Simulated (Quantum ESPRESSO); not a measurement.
TaTi3:

```
CELL_PARAMETERS angstrom
1.53214 -2.14667 0.00000
1.53214 2.14667 0.00000
0.00000 0.00000 8.64421
ATOMIC_POSITIONS crystal
Ti 0.50000 0.50000 0.75904
Ti 0.00000 0.00000 0.50000
Ti 0.50000 0.50000 0.24096
Ta 0.00000 0.00000 0.00000
```

The cell was built by a generator and needn't be a form met in nature.

Base run:

| Quantity | Value |
| --- | --- |
| Program | Quantum ESPRESSO 7.5 |
| Functional | PBE |
| Potentials or basis | SSSP 1.3 efficiency PBE |
| Cutoff | 748 eV |
| Density cutoff | 5987 eV |
| k mesh | 11 × 11 × 3 |
| Occupations | fermi-dirac, width 0.05 eV |
| Spin | no spin polarisation |

Its results: band gap on the k mesh none (metal or under the smearing width); pressure 40.1 GPa; largest force 1.345 eV/Å.

**Question.** The run is repeated on the same cell with these changes: functional from PBE to vdW-DF3-opt1; occupations from fermi-dirac, width 0.05 eV to fermi-dirac, width 0.136 eV. What comes out?

**Answer.** Band gap on the k mesh none (metal or under the smearing width); pressure 33.5 GPa; largest force 1.255 eV/Å.

Caveats: the pressure on the cell as given is tens of GPa; forces of over 1 eV/Å show positions far from the minimum, so gaps and moduli don't describe the material at rest (some runs); the potentials were made for another functional, which shifts forces and pressure (some runs); spin-orbit coupling is left out, which moves the levels of the heavy elements (some runs).

Wall time of the runs with 4 atoms in the input: PBE single point, 4.7 min; vdW-DF3-opt1 band structure, 7 min. They ran on one thread of Intel Xeon 6975P-C (Granite Rapids). This isn't a like-for-like benchmark. The hosts were shared with other jobs, which can slow a run.
